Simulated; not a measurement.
# 3 CH3OH + 4 HCOOH in a periodic box: molecular dynamics, part 2 of 3

Purpose: to see how the packed molecules move, order and perhaps react. The start is relaxed first. Runs: 300 steps of 0.5 fs under a Langevin thermostat at 250 K; 200 steps of 0.75 fs under a Nosé-Hoover thermostat at 250 K. The molecules were packed at random to 1.141 g/cm³.

DFT PBE+D3(BJ), plane waves, PAW, scalar-relativistic, no spin polarisation. Earlier steps stand in the parts before.

## Step 6: Frames from the trajectory

Positions (Å) and forces (eV/Å):

```xyz
38
Lattice="7.415 0.000 0.000 0.000 7.415 0.000 0.000 0.000 7.415" Properties=species:S:1:pos:R:3:forces:R:3 pbc="T T T" time_fs=50.0 T=212 dE=0.8363
C     3.508    3.702    7.210   -0.401    0.496   -0.920
O     2.836    2.462    7.166   -1.075   -0.197    0.755
H     4.543    3.481    6.930    0.146    0.252   -0.068
H     1.907    2.629    7.484    0.775   -0.363   -0.379
H     3.034    4.406    6.486    0.508   -0.133    0.051
H     3.471    4.193    8.179    0.110   -0.068    0.572
C     2.320    2.924    3.826   -1.011    0.067   -1.449
O     3.553    3.031    3.103    0.328    1.598    0.026
H     1.756    2.050    3.352    0.520    1.076    0.594
H     3.907    3.949    3.328   -0.399   -1.415   -0.286
H     2.569    2.647    4.844   -0.495    0.231    0.590
H     1.702    3.897    3.703    0.729   -1.381    0.453
C     6.814    4.905    5.193   -0.073   -1.747    0.805
O     7.273    5.843    4.294   -0.998    2.123   -1.765
H     7.695    4.287    5.457   -0.472    0.079    0.219
H     6.467    6.302    3.893    1.327   -0.474    0.343
H     6.341    5.306    6.084    0.216    0.496    0.476
H     6.044    4.268    4.755    0.013   -0.365   -0.309
O     1.942    7.465    5.000   -0.286    0.586    0.092
C     3.187    7.075    4.787   -0.081    1.460    0.163
O     3.466    5.996    4.332    0.986   -1.081   -0.514
H     1.277    6.837    4.592   -0.051   -0.289    0.366
H     3.919    7.928    5.029   -0.640   -1.012   -0.057
O     4.725   -0.596    0.422   -2.125    2.383   -0.085
C     4.831    0.310    1.404    0.386   -0.640    0.354
O     5.644    0.202    2.333   -0.641    0.141   -0.433
H     5.317   -1.314    0.502    1.942   -1.531    0.543
H     4.096    1.149    1.311    0.347   -0.414   -0.207
O     6.156    2.756    2.774    0.913   -0.830   -0.648
C     6.836    2.990    1.655   -1.347    1.081    0.284
O     7.186    2.164    0.824    0.668   -0.505   -0.286
H     5.981    1.740    2.769   -0.138    0.474    0.326
H     6.903    4.065    1.427    0.376    0.151    0.301
O     1.474    7.688    1.448    0.477   -0.542   -0.011
C     1.245    6.417    1.143    1.036   -0.095    1.197
O     0.285    5.863    0.670   -1.125    0.280   -0.677
H     0.759    8.313    1.207   -0.889    0.294   -0.368
H     2.098    5.835    1.510    0.443   -0.186   -0.048
38
Lattice="7.415 0.000 0.000 0.000 7.415 0.000 0.000 0.000 7.415" Properties=species:S:1:pos:R:3:forces:R:3 pbc="T T T" time_fs=100.0 T=255 dE=0.8008
C     3.559    3.805    7.233    0.775   -0.993    0.750
O     3.118    2.393    7.184    0.171    1.665    0.275
H     4.506    3.849    6.691   -0.025   -0.019   -0.333
H     2.392    2.385    7.828   -0.114   -0.293   -0.024
H     2.856    4.512    6.788   -0.271   -0.072   -0.174
H     3.826    4.125    8.274   -0.474   -0.320   -0.509
C     2.123    2.749    3.861    1.940    1.795    1.826
O     3.285    3.043    3.073    0.139   -0.929   -0.301
H     1.666    1.873    3.545   -0.803   -1.630   -0.890
H     3.558    3.944    3.290   -0.006    0.307    0.278
H     2.354    2.634    4.972   -0.042    0.030   -1.038
H     1.514    3.614    3.756   -1.273    0.685   -0.004
C     6.737    4.850    5.007   -2.034    0.910   -0.545
O     7.317    5.937    4.173    0.390   -1.709    0.959
H     7.468    4.072    5.084    0.506   -0.489    0.026
H     6.604    6.430    3.787   -1.058    0.751   -0.519
H     6.474    5.239    6.015    0.285   -0.093   -0.539
H     5.754    4.437    4.547    1.658    0.686    0.473
O     1.906    7.377    4.965    0.815    0.327    0.446
C     3.159    6.947    4.766   -1.524   -1.615   -0.772
O     3.463    5.841    4.320   -0.107    0.380    0.148
H     1.149    6.748    4.721    0.279   -0.338   -0.261
H     3.900    7.682    5.003    0.572    0.936    0.412
O     5.159   -0.899    0.568   -1.767    1.184    0.760
C     4.758    0.048    1.440    1.381   -1.359   -1.329
O     5.365    0.314    2.485   -0.182   -0.298   -0.108
H     6.156   -1.183    0.637   -0.445    0.476    0.370
H     3.913    0.608    1.035   -0.345    0.193    0.266
O     6.136    2.694    2.731   -0.062    0.228   -0.541
C     6.856    2.962    1.671    0.436   -0.828    0.163
O     7.175    2.180    0.752   -0.244    0.338    0.512
H     5.680    1.781    2.640    0.080   -0.077    0.267
H     7.244    3.976    1.714    0.041    0.496   -0.231
O     1.427    7.665    1.228   -2.066   -0.147   -0.315
C     1.060    6.415    1.053    1.200   -0.633   -0.018
O     0.035    5.927    0.565    0.949    0.283    0.255
H     0.589    8.286    1.011    0.946   -0.132    0.130
H     1.843    5.691    1.339    0.281    0.304    0.134
38
Lattice="7.415 0.000 0.000 0.000 7.415 0.000 0.000 0.000 7.415" Properties=species:S:1:pos:R:3:forces:R:3 pbc="T T T" time_fs=150.0 T=260 dE=0.8247
C     3.647    3.789    7.197   -0.421    1.009    0.032
O     3.330    2.420    7.271    0.021   -0.002    0.993
H     4.170    3.948    6.268    0.306    0.331   -0.422
H     3.160    2.372    8.229   -0.313   -0.690    0.081
H     2.739    4.437    7.237    0.069   -0.320   -0.458
H     4.228    4.172    8.053    0.375   -0.385   -0.114
C     1.854    2.869    3.614   -1.683    0.849   -1.694
O     3.199    2.967    3.180    0.278    0.857   -0.197
H     1.441    1.911    3.192    0.208    0.898    0.491
H     3.526    3.803    3.597   -0.027   -0.482   -0.494
H     1.829    2.875    4.665   -0.153   -0.486    1.806
H     1.137    3.795    3.348    1.604   -1.695   -0.114
C     6.608    4.963    4.807    0.889   -0.678    2.684
O     7.319    5.753    3.912   -0.719    1.982   -1.771
H     7.276    4.107    5.128   -0.829    0.656   -0.393
H     6.652    6.368    3.429    1.192   -0.927    0.771
H     6.301    5.479    5.753    0.553    0.164   -0.369
H     5.682    4.648    4.427   -1.195   -0.924   -0.992
O     1.879    7.179    5.012    1.029    0.721    0.528
C     3.113    6.730    4.797   -0.080    1.981    1.442
O     3.446    5.791    4.145    0.256   -2.165   -1.576
H     1.220    6.668    4.505   -0.929   -0.907   -0.475
H     3.878    7.348    5.309   -0.304    0.213    0.179
O     4.997   -0.681    0.544   -0.465   -0.032    0.432
C     4.679    0.002    1.653    1.891   -0.660   -0.774
O     5.546    0.183    2.529   -1.199    0.134   -0.079
H     5.963   -1.006    0.570   -0.273    0.370    0.087
H     3.641    0.391    1.619    0.371   -0.082    0.285
O     6.176    2.741    2.633   -0.514    0.775    0.741
C     6.873    3.081    1.575   -0.189    0.258   -0.042
O     7.295    2.318    0.716    0.317   -0.263   -0.296
H     5.828    1.811    2.707    0.411   -0.302   -0.329
H     7.024    4.192    1.534    0.006   -0.755   -0.029
O     1.319    7.604    1.390    0.287    0.943   -0.169
C     1.225    6.379    0.956   -0.346   -0.389   -0.539
O     0.270    5.816    0.439   -1.008    0.483   -0.108
H     0.672    8.306    1.009   -0.220   -0.377    0.343
H     2.136    5.803    1.038    0.805   -0.103    0.540
```

Reading of run 1. Against a set 250 K the second half averages 261 K with a spread of 23 K (in equilibrium 38 atoms would scatter by about 33 K, over a far longer run). Over the second half H atoms stand 0.5 Å (root mean square) from where they began, and the farthest move is 1.6 Å.

## Step 7: Run 2

200 steps of 0.75 fs under a Nosé-Hoover thermostat at 250 K, starting from the last frame of an earlier run, with new velocities.

Contents of input.yaml:

```yaml
crystal:
  lattice:
    - [7.415041, 0.0, 0.0]
    - [0.0, 7.415041, 0.0]
    - [0.0, 0.0, 7.415041]
  atoms:
    - { symbol: C, position: [0.4918134, 0.51105325, 0.97063973] }
    - { symbol: O, position: [0.44903545, 0.32630962, 0.98058485] }
    - { symbol: H, position: [0.56239399, 0.53247716, 0.84526595] }
    - { symbol: H, position: [0.42616998, 0.31988099, 1.10979358] }
    - { symbol: H, position: [0.36943203, 0.59835378, 0.9759812] }
    - { symbol: H, position: [0.57024531, 0.56259222, 1.08601596] }
    - { symbol: C, position: [0.24999719, 0.386864, 0.4873319] }
    - { symbol: O, position: [0.43141373, 0.40009789, 0.42888518] }
    - { symbol: H, position: [0.19428931, 0.25766144, 0.43051272] }
    - { symbol: H, position: [0.47554368, 0.51286879, 0.48511359] }
    - { symbol: H, position: [0.24661087, 0.38767061, 0.62916964] }
    - { symbol: H, position: [0.15333328, 0.5118099, 0.45157444] }
    - { symbol: C, position: [0.89111324, 0.66928991, 0.64821925] }
    - { symbol: O, position: [0.98709082, 0.77585875, 0.52756655] }
    - { symbol: H, position: [0.98126997, 0.55384151, 0.69155143] }
    - { symbol: H, position: [0.89714408, 0.85886792, 0.46241204] }
    - { symbol: H, position: [0.84977594, 0.73885115, 0.77579453] }
    - { symbol: H, position: [0.76625558, 0.62679584, 0.59700396] }
    - { symbol: O, position: [0.25344936, 0.96814918, 0.67594798] }
    - { symbol: C, position: [0.41984854, 0.9075924, 0.64688614] }
    - { symbol: O, position: [0.46475037, 0.78092498, 0.55900539] }
    - { symbol: H, position: [0.16449428, 0.8992978, 0.60760711] }
    - { symbol: H, position: [0.52300654, 0.99093186, 0.71601341] }
    - { symbol: O, position: [0.67390153, -0.09183525, 0.07343613] }
    - { symbol: C, position: [0.63104538, 0.00023783, 0.22292904] }
    - { symbol: O, position: [0.74793351, 0.02473971, 0.34103868] }
    - { symbol: H, position: [0.80415781, -0.1356716, 0.0768038] }
    - { symbol: H, position: [0.49096968, 0.05274587, 0.21830437] }
    - { symbol: O, position: [0.83295, 0.36962321, 0.35510246] }
    - { symbol: C, position: [0.92694671, 0.4154737, 0.21237459] }
    - { symbol: O, position: [0.98387169, 0.31258237, 0.09657787] }
    - { symbol: H, position: [0.78599274, 0.24418436, 0.36501453] }
    - { symbol: H, position: [0.94720959, 0.56539388, 0.20686592] }
    - { symbol: O, position: [0.17781529, 1.02555383, 0.18747562] }
    - { symbol: C, position: [0.16515847, 0.86028478, 0.12898705] }
    - { symbol: O, position: [0.03644453, 0.78439972, 0.05920352] }
    - { symbol: H, position: [0.09063741, 1.1201171, 0.13607714] }
    - { symbol: H, position: [0.28809963, 0.78262433, 0.13999779] }
basis:
  ecutwfc: 420.0
kpoints:
  mp_grid: { grid: [1, 1, 1] }
hamiltonian:
  xc: pbe
  dispersion: d3bj
scf:
  occupations: { method: fermi_dirac, width: 0.05 }
  lower_state_search: "off"
  max_iter: 55
md:
  timestep: 0.75
  n_steps: 200
  ensemble: nvt_nose_hoover
  temperature: 250.0
  initial_velocities: maxwell_boltzmann
  seed: 275700
  nose_hoover: { tau: 5.0, chain_length: 1 }
```

Run with:

```console
$ dft run input.yaml --threads 1 --pin off --max-ram 3072MiB --backend cpu --events-out ev --progress --plain --runs-dir out
```

The log of the run, cut to the lines that bear on the results:

```text
Warning: md: disabling space-group detection — thermal motion breaks the input geometry's symmetry, so no spatial operation reduces the k-mesh or symmetrises the density; time reversal is kept, so that k and −k are solved as one point where they differ and the mesh holds both, and exact [...]
Warning: RAYON_NUM_THREADS=1 ignored (pool sized by the plan → 1); use --threads N
[...]
Pseudopotentials: kind: paw
Pseudopotential: C, paw, valence charge 4, recommended cutoff 420 eV (normal), C.paw
Pseudopotential: O, paw, valence charge 6, recommended cutoff 420 eV (normal), O.paw
[...]
md step     6: t =     4.50 fs  T =   245.0 K  F+E_penalty+E_count = -8314.87843640 eV  E_kin = 1.171683 eV  conserved = -8313.69592469 eV  (5 SCF iters)
[...]
md step     9: t =     6.75 fs  T =   251.2 K  F+E_penalty+E_count = -8314.92150463 eV  E_kin = 1.201205 eV  conserved = -8313.69934016 eV  (5 SCF iters)
[...]
md step    11: t =     8.25 fs  T =   256.7 K  F+E_penalty+E_count = -8314.95261821 eV  E_kin = 1.227469 eV  conserved = -8313.69979765 eV  (5 SCF iters)
md step    12: t =     9.00 fs  T =   246.4 K  F+E_penalty+E_count = -8314.90630459 eV  E_kin = 1.178630 eV  conserved = -8313.69811919 eV  (5 SCF iters)
```

## Step 8: The output, continued: dynamics from the last frame of the run before

The log, continued, cut to the lines that bear on the results:

```text
md step    13: t =     9.75 fs  T =   233.8 K  F+E_penalty+E_count = -8314.84770948 eV  E_kin = 1.118298 eV  conserved = -8313.69662801 eV  (5 SCF iters)
[...]
md step    27: t =    20.25 fs  T =   298.8 K  F+E_penalty+E_count = -8314.95247790 eV  E_kin = 1.429219 eV  conserved = -8313.69609577 eV  (5 SCF iters, 3 dispersion substeps)
[...]
  atom   4  H      0.72710311    -0.48376138    -0.29377849
  atom   5  H     -0.13736097     0.69067430     0.03500987
  atom   6  H     -0.07411310     0.49795311     0.26749645
  atom   7  C      2.65888821    -2.74250697    -0.36699786
  atom   8  O     -0.73874678    -0.44871952    -0.56035690
[...]
--- MD trajectory: 200 steps, t = 0.0 → 150.0 fs ---
  final state: T = 173.9 K   F+E_penalty+E_count = -8315.06060230 eV   E_kin = 0.831858 eV
  conserved energy: peak-to-peak 1.466e-2 eV (3.857e-4 eV/atom) over 150.0 fs
```

Wall time 8.7 min (1 thread of Arm Neoverse V1, shared host); peak memory 0.43 GiB.

## Step 9: Frames and traces

The trajectory, every 8 steps (energies from step 0); msd is the mean square displacement from the start, the centre of mass held:

| time (fs) | T (K) | potential energy change (meV/atom) | conserved energy change (meV/atom) | msd H (Å²) | msd C (Å²) | msd O (Å²) |
| --- | --- | --- | --- | --- | --- | --- |
| 0.0 | 250 | 0.0 | 0.00 | 0.000 | 0.000 | 0.000 |
| 6.0 | 239 | 0.8 | -0.02 | 0.019 | 0.001 | 0.001 |
| 12.0 | 225 | 2.6 | -0.05 | 0.038 | 0.004 | 0.004 |
| 18.0 | 291 | -0.8 | -0.09 | 0.045 | 0.008 | 0.008 |
| 24.0 | 258 | -1.1 | -0.04 | 0.042 | 0.014 | 0.013 |
| 30.0 | 244 | -6.4 | -0.20 | 0.068 | 0.018 | 0.019 |
| 36.0 | 228 | -4.5 | -0.21 | 0.100 | 0.026 | 0.025 |
| 42.0 | 303 | -4.4 | -0.07 | 0.125 | 0.037 | 0.031 |
| 48.0 | 265 | -2.8 | -0.07 | 0.152 | 0.051 | 0.040 |
| 54.0 | 230 | -7.8 | -0.12 | 0.184 | 0.064 | 0.049 |
| 60.0 | 212 | -8.5 | -0.16 | 0.227 | 0.072 | 0.058 |
| 66.0 | 255 | -7.7 | -0.07 | 0.263 | 0.084 | 0.068 |
| 72.0 | 234 | -0.1 | 0.06 | 0.308 | 0.100 | 0.079 |
| 78.0 | 263 | -2.7 | 0.00 | 0.338 | 0.121 | 0.091 |
| 84.0 | 218 | -2.3 | -0.11 | 0.377 | 0.129 | 0.106 |
| 90.0 | 264 | -6.4 | -0.14 | 0.395 | 0.140 | 0.117 |
| 96.0 | 256 | -5.4 | -0.13 | 0.418 | 0.154 | 0.124 |
| 102.0 | 238 | -5.1 | -0.15 | 0.452 | 0.161 | 0.132 |
| 108.0 | 261 | -3.2 | -0.21 | 0.472 | 0.161 | 0.144 |
| 114.0 | 331 | -5.9 | -0.16 | 0.483 | 0.171 | 0.150 |
| 120.0 | 254 | -5.2 | -0.21 | 0.469 | 0.190 | 0.153 |
| 126.0 | 214 | -6.2 | -0.18 | 0.490 | 0.190 | 0.160 |
| 132.0 | 206 | 1.0 | 0.00 | 0.477 | 0.194 | 0.165 |
| 138.0 | 330 | 2.0 | 0.03 | 0.487 | 0.197 | 0.164 |
| 144.0 | 268 | 0.2 | 0.04 | 0.452 | 0.201 | 0.169 |
| 150.0 | 174 | -4.5 | -0.07 | 0.448 | 0.196 | 0.176 |

time (fs), T (K) and a bar:
```
      0.0        250 ###############
      6.8        251 ###############
     12.8        233 ############
     19.5        305 ##########################
     26.2        239 #############
     32.2        222 ##########
     39.0        216 ########
     45.8        322 ##############################
     52.5        235 ############
     58.5        228 ###########
     65.2        254 ################
     72.0        234 ############
     78.0        263 ##################
     84.8        225 ##########
     91.5        307 ###########################
     97.5        236 ############
    104.2        235 ############
    111.0        237 #############
    117.8        277 #####################
    123.8        230 ###########
    130.5        221 #########
    137.2        324 ##############################
    143.2        286 ######################
    150.0        174
```

Pair distribution over the second half of the run:

| r (Å) | g H–H | g O–H | g C–H |
| --- | --- | --- | --- |
| 0.68 | 0.00 | 0.00 | 0.00 |
| 0.84 | 0.00 | 0.15 | 0.00 |
| 1.00 | 0.00 | 6.02 | 5.95 |
| 1.16 | 0.00 | 0.24 | 9.62 |
| 1.32 | 0.00 | 0.01 | 0.00 |
| 1.48 | 0.00 | 0.49 | 0.00 |
| 1.64 | 0.63 | 0.90 | 0.00 |
| 1.80 | 1.99 | 0.57 | 0.57 |
| 1.96 | 0.49 | 1.82 | 1.90 |
| 2.12 | 0.59 | 2.27 | 0.28 |
| 2.28 | 0.99 | 0.87 | 0.25 |
| 2.44 | 0.69 | 0.64 | 0.25 |
| 2.60 | 0.89 | 0.35 | 0.54 |
| 2.76 | 1.37 | 0.78 | 0.65 |
| 2.92 | 1.91 | 0.72 | 0.85 |
| 3.08 | 1.13 | 0.78 | 0.76 |
| 3.24 | 1.02 | 1.01 | 1.05 |
| 3.40 | 1.25 | 0.96 | 1.30 |
| 3.56 | 1.07 | 0.78 | 1.08 |

First peaks of g(r) (not always the tallest), and, where a minimum follows, the mean number of second-named atoms round a first-named one up to the next minimum:

| pair | peak (Å) | height | minimum (Å) | neighbours |
| --- | --- | --- | --- | --- |
| H–H | 1.80 | 2.0 | 2.04 | 1.0 |
| O–H | 1.00 | 6.0 | 1.24 | 0.6 |
| C–H | 1.08 | 13.3 | 1.32 | 1.9 |

(Continued in part 3 of 3.)
